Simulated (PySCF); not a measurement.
# C₄H₆F₂O: core binding energies at several levels of theory, part 3 of 4

PySCF 2.14.0. Atoms count from 0. Earlier steps stand in the parts before.

### Step 7. Core holes by ΔSCF: HF, X2C

The job: settings as JSON, then the geometry in Å.

```
{"job": {"kind": "xps", "xc": "HF"}, "charge": 0, "multiplicity": 1}
C     -1.101564    -0.905201     0.288955
C     -0.075376     0.098584    -0.148330
C      1.346830    -0.400202    -0.189061
F      1.755008    -0.727302     1.058064
F      1.427014    -1.515557    -0.946544
C     -0.276631     1.540369     0.006021
O     -0.399701     0.917150    -1.253322
H     -2.102402    -0.453804     0.280601
H     -0.875024    -1.264465     1.303189
H     -1.095547    -1.767154    -0.393192
H      2.029988     0.358554    -0.608602
H     -1.210341     1.892340     0.461987
H      0.583633     2.212024     0.127851
```

Level: delta-SCF UKS HF, pcX-2 on the ionised atom, pcseg-1 elsewhere, spin-free X2C.

Log:

```text
ground state, core basis on atom 0 (C), 159 functions
  cycle   1  E = -428.64652153  |g| = 9.04e-01
  cycle   2  E = -428.77609230  |g| = 5.66e-01
  cycle   3  E = -428.83382246  |g| = 8.30e-02
  cycle   4  E = -428.83573328  |g| = 2.68e-02
  cycle   5  E = -428.83593310  |g| = 6.78e-03
  cycle   6  E = -428.83594638  |g| = 2.40e-03
  cycle   7  E = -428.83594875  |g| = 5.62e-04
  cycle   8  E = -428.83594893  |g| = 1.42e-04
  E(ground) = -428.83594893 Eh
hole in C 1s of atom 0
  cycle   1  E = -417.59152387  |g| = 1.49e+00
  cycle   2  E = -417.95786685  |g| = 7.29e-01
  cycle   3  E = -418.12978470  |g| = 1.05e-01
  cycle   4  E = -418.13410686  |g| = 2.98e-02
  cycle   5  E = -418.13464964  |g| = 1.63e-02
  cycle   6  E = -418.13506426  |g| = 8.95e-03
  cycle   7  E = -418.13525015  |g| = 3.19e-03
  cycle   8  E = -418.13527094  |g| = 9.82e-04
  cycle   9  E = -418.13527251  |g| = 4.36e-04
  E(ion) = -418.13527251 Eh   <S^2> = 0.7835   hole on atom = 1.000   binding energy = 291.180 eV
ground state, core basis on atom 1 (C), 159 functions
  cycle   1  E = -428.84601037  |g| = 3.66e-02
  cycle   2  E = -428.84619966  |g| = 7.35e-03
  cycle   3  E = -428.84621067  |g| = 3.47e-03
  cycle   4  E = -428.84621325  |g| = 6.04e-04
  cycle   5  E = -428.84621336  |g| = 2.53e-04
  E(ground) = -428.84621336 Eh
hole in C 1s of atom 1
  cycle   1  E = -417.52724801  |g| = 1.51e+00
  cycle   2  E = -417.81050093  |g| = 9.18e-01
  cycle   3  E = -418.07432229  |g| = 1.64e-01
  cycle   4  E = -418.08456197  |g| = 5.21e-02
  cycle   5  E = -418.08592553  |g| = 2.10e-02
  cycle   6  E = -418.08660851  |g| = 1.37e-02
  cycle   7  E = -418.08715457  |g| = 8.06e-03
  cycle   8  E = -418.08738603  |g| = 4.12e-03
  cycle   9  E = -418.08743995  |g| = 2.03e-03
  cycle  10  E = -418.08745091  |g| = 1.02e-03
  cycle  11  E = -418.08745342  |g| = 4.09e-04
  E(ion) = -418.08745342 Eh   <S^2> = 0.8133   hole on atom = 1.000   binding energy = 292.761 eV
ground state, core basis on atom 2 (C), 159 functions
  cycle   1  E = -428.84624296  |g| = 3.93e-02
  cycle   2  E = -428.84644599  |g| = 1.01e-02
  cycle   3  E = -428.84646412  |g| = 3.96e-03
  cycle   4  E = -428.84646742  |g| = 6.90e-04
  cycle   5  E = -428.84646757  |g| = 3.19e-04
  E(ground) = -428.84646757 Eh
hole in C 1s of atom 2
  cycle   1  E = -417.42608774  |g| = 1.48e+00
  cycle   2  E = -417.72858457  |g| = 8.57e-01
  cycle   3  E = -417.94523740  |g| = 1.82e-01
  cycle   4  E = -417.95675459  |g| = 4.79e-02
  cycle   5  E = -417.95799247  |g| = 2.08e-02
  cycle   6  E = -417.95865950  |g| = 1.40e-02
  cycle   7  E = -417.95907974  |g| = 8.99e-03
  cycle   8  E = -417.95930580  |g| = 3.80e-03
  cycle   9  E = -417.95934321  |g| = 1.60e-03
  cycle  10  E = -417.95934775  |g| = 8.30e-04
  cycle  11  E = -417.95934928  |g| = 2.98e-04
  E(ion) = -417.95934928 Eh   <S^2> = 0.8038   hole on atom = 1.000   binding energy = 296.254 eV
ground state, core basis on atom 3 (F), 159 functions
  cycle   1  E = -428.89046884  |g| = 3.94e-02
  cycle   2  E = -428.89055903  |g| = 8.99e-03
  cycle   3  E = -428.89056887  |g| = 4.80e-03
  cycle   4  E = -428.89057209  |g| = 5.96e-04
  cycle   5  E = -428.89057227  |g| = 1.64e-04
  E(ground) = -428.89057227 Eh
hole in F 1s of atom 3
  cycle   1  E = -402.54855316  |g| = 2.56e+00
  cycle   2  E = -403.21078035  |g| = 1.16e+00
  cycle   3  E = -403.43208803  |g| = 9.25e-02
  cycle   4  E = -403.43422806  |g| = 3.04e-02
  cycle   5  E = -403.43458220  |g| = 1.30e-02
  cycle   6  E = -403.43469281  |g| = 4.28e-03
  cycle   7  E = -403.43470632  |g| = 1.50e-03
  cycle   8  E = -403.43470816  |g| = 5.95e-04
  cycle   9  E = -403.43470855  |g| = 2.70e-04
  E(ion) = -403.43470855 Eh   <S^2> = 0.7615   hole on atom = 1.000   binding energy = 692.689 eV
ground state, core basis on atom 4 (F), 159 functions
  cycle   1  E = -428.89024299  |g| = 6.65e-02
  cycle   2  E = -428.89059870  |g| = 3.60e-02
  cycle   3  E = -428.89078875  |g| = 4.14e-03
  cycle   4  E = -428.89079181  |g| = 5.17e-04
  cycle   5  E = -428.89079189  |g| = 2.36e-04
  E(ground) = -428.89079189 Eh
hole in F 1s of atom 4
  cycle   1  E = -402.55323335  |g| = 2.56e+00
  cycle   2  E = -403.21618267  |g| = 1.16e+00
  cycle   3  E = -403.43747928  |g| = 8.96e-02
  cycle   4  E = -403.43953328  |g| = 2.53e-02
  cycle   5  E = -403.43980226  |g| = 1.22e-02
  cycle   6  E = -403.43989703  |g| = 3.76e-03
  cycle   7  E = -403.43990788  |g| = 1.24e-03
  cycle   8  E = -403.43990922  |g| = 5.07e-04
  cycle   9  E = -403.43990950  |g| = 2.31e-04
  E(ion) = -403.43990950 Eh   <S^2> = 0.7615   hole on atom = 1.000   binding energy = 692.554 eV
ground state, core basis on atom 5 (C), 159 functions
  cycle   1  E = -428.84056990  |g| = 6.20e-02
  cycle   2  E = -428.84095955  |g| = 3.49e-02
  cycle   3  E = -428.84114284  |g| = 3.54e-03
  cycle   4  E = -428.84114571  |g| = 7.73e-04
  cycle   5  E = -428.84114588  |g| = 3.36e-04
  E(ground) = -428.84114588 Eh
hole in C 1s of atom 5
  cycle   1  E = -417.53070791  |g| = 1.49e+00
  cycle   2  E = -417.85749685  |g| = 8.37e-01
  cycle   3  E = -418.07427622  |g| = 1.49e-01
  cycle   4  E = -418.08272649  |g| = 5.05e-02
  cycle   5  E = -418.08404209  |g| = 2.05e-02
  cycle   6  E = -418.08473819  |g| = 1.36e-02
  cycle   7  E = -418.08525046  |g| = 7.79e-03
  cycle   8  E = -418.08546697  |g| = 3.88e-03
  cycle   9  E = -418.08551589  |g| = 1.83e-03
  cycle  10  E = -418.08552440  |g| = 9.71e-04
  cycle  11  E = -418.08552653  |g| = 4.34e-04
  E(ion) = -418.08552653 Eh   <S^2> = 0.8112   hole on atom = 1.000   binding energy = 292.675 eV
ground state, core basis on atom 6 (O), 159 functions
  cycle   1  E = -428.87071977  |g| = 3.73e-02
  cycle   2  E = -428.87084659  |g| = 8.79e-03
  cycle   3  E = -428.87085771  |g| = 5.30e-03
  cycle   4  E = -428.87086246  |g| = 5.77e-04
  cycle   5  E = -428.87086260  |g| = 2.43e-04
  E(ground) = -428.87086260 Eh
hole in O 1s of atom 6
  cycle   1  E = -408.26641288  |g| = 2.20e+00
  cycle   2  E = -408.74327572  |g| = 1.25e+00
  cycle   3  E = -409.08786685  |g| = 1.26e-01
  cycle   4  E = -409.09272946  |g| = 2.72e-02
  cycle   5  E = -409.09323826  |g| = 1.50e-02
  cycle   6  E = -409.09350072  |g| = 7.47e-03
  cycle   7  E = -409.09358735  |g| = 3.24e-03
  cycle   8  E = -409.09360360  |g| = 1.16e-03
  cycle   9  E = -409.09360593  |g| = 3.98e-04
  E(ion) = -409.09360593 Eh   <S^2> = 0.7762   hole on atom = 1.000   binding energy = 538.167 eV
```

It took 42 s on 1 thread of Arm Neoverse V1, shared host; peak memory 0.64 GiB.

Binding energies by hole, beside the orbital energy of the ground state; the difference holds orbital relaxation and, for a density functional, its self-interaction error:

| hole | stands for | environment | ΔSCF (eV) | −ε (eV) | ⟨S²⟩ |
| --- | --- | --- | --- | --- | --- |
| C1s on C0 | C0 | methyl carbon | 291.18 | 306.0 | 0.783 |
| C1s on C1 | C1 | epoxide ring carbon | 292.76 | 308.0 | 0.813 |
| C1s on C2 | C2 | sp3 CH bonded to 2 F | 296.25 | 310.8 | 0.804 |
| F1s on F3 | F3 | fluorine of a CF2 group | 692.69 | 716.8 | 0.761 |
| F1s on F4 | F4 | fluorine of a CF2 group | 692.55 | 716.7 | 0.761 |
| C1s on C5 | C5 | epoxide ring carbon | 292.68 | 307.8 | 0.811 |
| O1s on O6 | O6 | ether oxygen | 538.17 | 560.7 | 0.776 |

### Step 8. Core-electron binding energies: SCAN, X2C

Settings changed since step 7:

```diff
@@ -1,2 +1,2 @@
-{"job": {"kind": "xps", "xc": "HF"}, "charge": 0, "multiplicity": 1}
+{"job": {"kind": "xps", "basis": "pcX-1"}, "charge": 0, "multiplicity": 1}
 C     -1.101564    -0.905201     0.288955
```

Level: delta-SCF UKS SCAN, pcX-1 on the ionised atom, pcseg-1 elsewhere, spin-free X2C.

Log:

```text
ground state, core basis on atom 0 (C), 138 functions
  cycle   1  E = -430.84301946  |g| = 7.69e-01
  cycle   2  E = -430.61182170  |g| = 1.37e+00
  cycle   3  E = -430.94511889  |g| = 1.63e-01
  cycle   4  E = -430.94994025  |g| = 6.73e-02
  cycle   5  E = -430.95074253  |g| = 1.97e-02
  cycle   6  E = -430.95081489  |g| = 5.28e-03
  cycle   7  E = -430.95082003  |g| = 1.36e-03
  cycle   8  E = -430.95081914  |g| = 5.47e-04
  cycle   9  E = -430.95081997  |g| = 1.72e-04
  E(ground) = -430.95664648 Eh
hole in C 1s of atom 0
  cycle   1  E = -419.69897836  |g| = 1.50e+00
  cycle   2  E = -419.11748373  |g| = 1.75e+00
  cycle   3  E = -420.18158650  |g| = 4.13e-01
  cycle   4  E = -420.20477765  |g| = 3.38e-01
  cycle   5  E = -420.24799087  |g| = 5.44e-02
  cycle   6  E = -420.24889396  |g| = 2.57e-02
  cycle   7  E = -420.24918516  |g| = 5.88e-03
  cycle   8  E = -420.24919968  |g| = 3.03e-03
  cycle   9  E = -420.24920568  |g| = 1.43e-03
  cycle  10  E = -420.24920638  |g| = 6.59e-04
  cycle  11  E = -420.24920624  |g| = 1.80e-04
  E(ion) = -420.25440435 Eh   <S^2> = 0.7669   hole on atom = 1.000   binding energy = 291.223 eV
ground state, core basis on atom 1 (C), 138 functions
  cycle   1  E = -430.95205916  |g| = 4.76e-02
  cycle   2  E = -430.95178004  |g| = 5.67e-02
  cycle   3  E = -430.95253924  |g| = 4.89e-03
  cycle   4  E = -430.95254175  |g| = 4.55e-03
  cycle   5  E = -430.95254468  |g| = 8.02e-04
  cycle   6  E = -430.95254477  |g| = 3.27e-04
  E(ground) = -430.95857721 Eh
hole in C 1s of atom 1
  cycle   1  E = -419.63064875  |g| = 1.52e+00
  cycle   2  E = -418.44277277  |g| = 2.22e+00
  cycle   3  E = -420.09003550  |g| = 5.23e-01
  cycle   4  E = -420.14791500  |g| = 3.44e-01
  cycle   5  E = -420.18959886  |g| = 8.65e-02
  cycle   6  E = -420.19217351  |g| = 3.80e-02
  cycle   7  E = -420.19270147  |g| = 7.83e-03
  cycle   8  E = -420.19272970  |g| = 4.39e-03
  cycle   9  E = -420.19274344  |g| = 1.81e-03
  cycle  10  E = -420.19274740  |g| = 1.01e-03
  cycle  11  E = -420.19274803  |g| = 5.47e-04
  cycle  12  E = -420.19274730  |g| = 2.07e-04
  E(ion) = -420.19797554 Eh   <S^2> = 0.7740   hole on atom = 1.000   binding energy = 292.811 eV
ground state, core basis on atom 2 (C), 138 functions
  cycle   1  E = -430.94973396  |g| = 4.12e-02
  cycle   2  E = -430.94947015  |g| = 5.28e-02
  cycle   3  E = -430.95006139  |g| = 5.87e-03
  cycle   4  E = -430.95006429  |g| = 4.29e-03
  cycle   5  E = -430.95006919  |g| = 1.09e-03
  cycle   6  E = -430.95006885  |g| = 2.43e-04
  E(ground) = -430.95524605 Eh
hole in C 1s of atom 2
  cycle   1  E = -419.54026360  |g| = 1.50e+00
  cycle   2  E = -414.12472645  |g| = 3.40e+00
  cycle   3  E = -419.56966930  |g| = 1.12e+00
  cycle   4  E = -419.98125213  |g| = 5.18e-01
  cycle   5  E = -420.06738325  |g| = 1.66e-01
  cycle   6  E = -420.07542989  |g| = 8.86e-02
  cycle   7  E = -420.07831507  |g| = 2.51e-02
  cycle   8  E = -420.07853175  |g| = 6.01e-03
  cycle   9  E = -420.07855094  |g| = 2.87e-03
  cycle  10  E = -420.07855521  |g| = 1.82e-03
  cycle  11  E = -420.07855687  |g| = 6.70e-04
  cycle  12  E = -420.07855704  |g| = 3.64e-04
  E(ion) = -420.08561977 Eh   <S^2> = 0.7715   hole on atom = 1.000   binding energy = 295.778 eV
ground state, core basis on atom 3 (F), 138 functions
  cycle   1  E = -430.94836218  |g| = 4.52e-02
  cycle   2  E = -430.94818831  |g| = 4.56e-02
  cycle   3  E = -430.94861229  |g| = 1.37e-02
  cycle   4  E = -430.94863444  |g| = 5.83e-03
  cycle   5  E = -430.94864170  |g| = 1.22e-03
  cycle   6  E = -430.94864014  |g| = 3.04e-04
  E(ground) = -430.95662463 Eh
hole in F 1s of atom 3
  cycle   1  E = -404.58646672  |g| = 2.57e+00
  cycle   2  E = -403.30129998  |g| = 2.61e+00
  cycle   3  E = -404.74526594  |g| = 1.28e+00
  cycle   4  E = -405.39155087  |g| = 4.25e-01
  cycle   5  E = -405.43888676  |g| = 1.99e-01
  cycle   6  E = -405.45419858  |g| = 5.10e-02
  cycle   7  E = -405.45526487  |g| = 9.49e-03
  cycle   8  E = -405.45529342  |g| = 4.61e-03
  cycle   9  E = -405.45530065  |g| = 1.69e-03
  cycle  10  E = -405.45530208  |g| = 4.12e-04
  E(ion) = -405.46959933 Eh   <S^2> = 0.7565   hole on atom = 1.000   binding energy = 693.537 eV
ground state, core basis on atom 4 (F), 138 functions
  cycle   1  E = -430.94854811  |g| = 4.17e-02
  cycle   2  E = -430.94831684  |g| = 4.78e-02
  cycle   3  E = -430.94863427  |g| = 1.41e-02
  cycle   4  E = -430.94866434  |g| = 2.28e-03
  cycle   5  E = -430.94866624  |g| = 4.51e-04
  E(ground) = -430.95676773 Eh
hole in F 1s of atom 4
  cycle   1  E = -404.58980709  |g| = 2.57e+00
  cycle   2  E = -404.22621568  |g| = 2.25e+00
  cycle   3  E = -405.30228905  |g| = 6.15e-01
  cycle   4  E = -405.39411960  |g| = 4.12e-01
  cycle   5  E = -405.45566160  |g| = 8.62e-02
  cycle   6  E = -405.45775669  |g| = 3.83e-02
  cycle   7  E = -405.45836474  |g| = 7.60e-03
  cycle   8  E = -405.45837942  |g| = 4.42e-03
  cycle   9  E = -405.45838662  |g| = 9.98e-04
  cycle  10  E = -405.45838723  |g| = 4.03e-04
  E(ion) = -405.47270432 Eh   <S^2> = 0.7566   hole on atom = 1.000   binding energy = 693.457 eV
ground state, core basis on atom 5 (C), 138 functions
  cycle   1  E = -430.95088477  |g| = 4.41e-02
  cycle   2  E = -430.95045805  |g| = 6.36e-02
  cycle   3  E = -430.95121679  |g| = 7.28e-03
  cycle   4  E = -430.95122425  |g| = 4.12e-03
  cycle   5  E = -430.95122711  |g| = 1.05e-03
  cycle   6  E = -430.95122598  |g| = 2.16e-04
  E(ground) = -430.95690917 Eh
hole in C 1s of atom 5
  cycle   1  E = -419.64049544  |g| = 1.51e+00
  cycle   2  E = -418.74075302  |g| = 1.99e+00
  cycle   3  E = -420.10218786  |g| = 4.95e-01
  cycle   4  E = -420.15067346  |g| = 3.45e-01
  cycle   5  E = -420.19422559  |g| = 7.81e-02
  cycle   6  E = -420.19649554  |g| = 2.53e-02
  cycle   7  E = -420.19678643  |g| = 5.34e-03
  cycle   8  E = -420.19680433  |g| = 3.21e-03
  cycle   9  E = -420.19681174  |g| = 1.61e-03
  cycle  10  E = -420.19681257  |g| = 1.07e-03
  cycle  11  E = -420.19681369  |g| = 3.48e-04
  E(ion) = -420.20151034 Eh   <S^2> = 0.7724   hole on atom = 1.000   binding energy = 292.669 eV
ground state, core basis on atom 6 (O), 138 functions
  cycle   1  E = -430.95205521  |g| = 3.89e-02
  cycle   2  E = -430.95181882  |g| = 4.49e-02
  cycle   3  E = -430.95232803  |g| = 6.67e-03
  cycle   4  E = -430.95233644  |g| = 3.75e-03
  cycle   5  E = -430.95233913  |g| = 7.23e-04
  cycle   6  E = -430.95234016  |g| = 2.52e-04
  E(ground) = -430.95577388 Eh
hole in O 1s of atom 6
  cycle   1  E = -410.33245938  |g| = 2.22e+00
  cycle   2  E = -409.56973014  |g| = 2.35e+00
  cycle   3  E = -411.03635603  |g| = 5.71e-01
  cycle   4  E = -411.11507873  |g| = 2.91e-01
  cycle   5  E = -411.14170269  |g| = 1.11e-01
  cycle   6  E = -411.14551398  |g| = 2.26e-02
  cycle   7  E = -411.14569902  |g| = 8.66e-03
  cycle   8  E = -411.14572244  |g| = 4.22e-03
  cycle   9  E = -411.14572769  |g| = 1.09e-03
  cycle  10  E = -411.14572786  |g| = 3.55e-04
  E(ion) = -411.15052941 Eh   <S^2> = 0.7641   hole on atom = 1.000   binding energy = 538.928 eV
```

Run time: 52 s. Hardware: 1 thread of Arm Neoverse V1, shared host; peak memory 0.47 GiB.

The holes in one table. −ε is the ground-state orbital energy:

| hole | stands for | environment | ΔSCF (eV) | −ε (eV) | ⟨S²⟩ |
| --- | --- | --- | --- | --- | --- |
| C1s on C0 | C0 | methyl carbon | 291.22 | 273.8 | 0.767 |
| C1s on C1 | C1 | epoxide ring carbon | 292.81 | 275.7 | 0.774 |
| C1s on C2 | C2 | sp3 CH bonded to 2 F | 295.78 | 278.1 | 0.772 |
| F1s on F3 | F3 | fluorine of a CF2 group | 693.54 | 666.8 | 0.757 |
| F1s on F4 | F4 | fluorine of a CF2 group | 693.46 | 666.8 | 0.757 |
| C1s on C5 | C5 | epoxide ring carbon | 292.67 | 275.4 | 0.772 |
| O1s on O6 | O6 | ether oxygen | 538.93 | 517.0 | 0.764 |

[end of part 3 of 4]
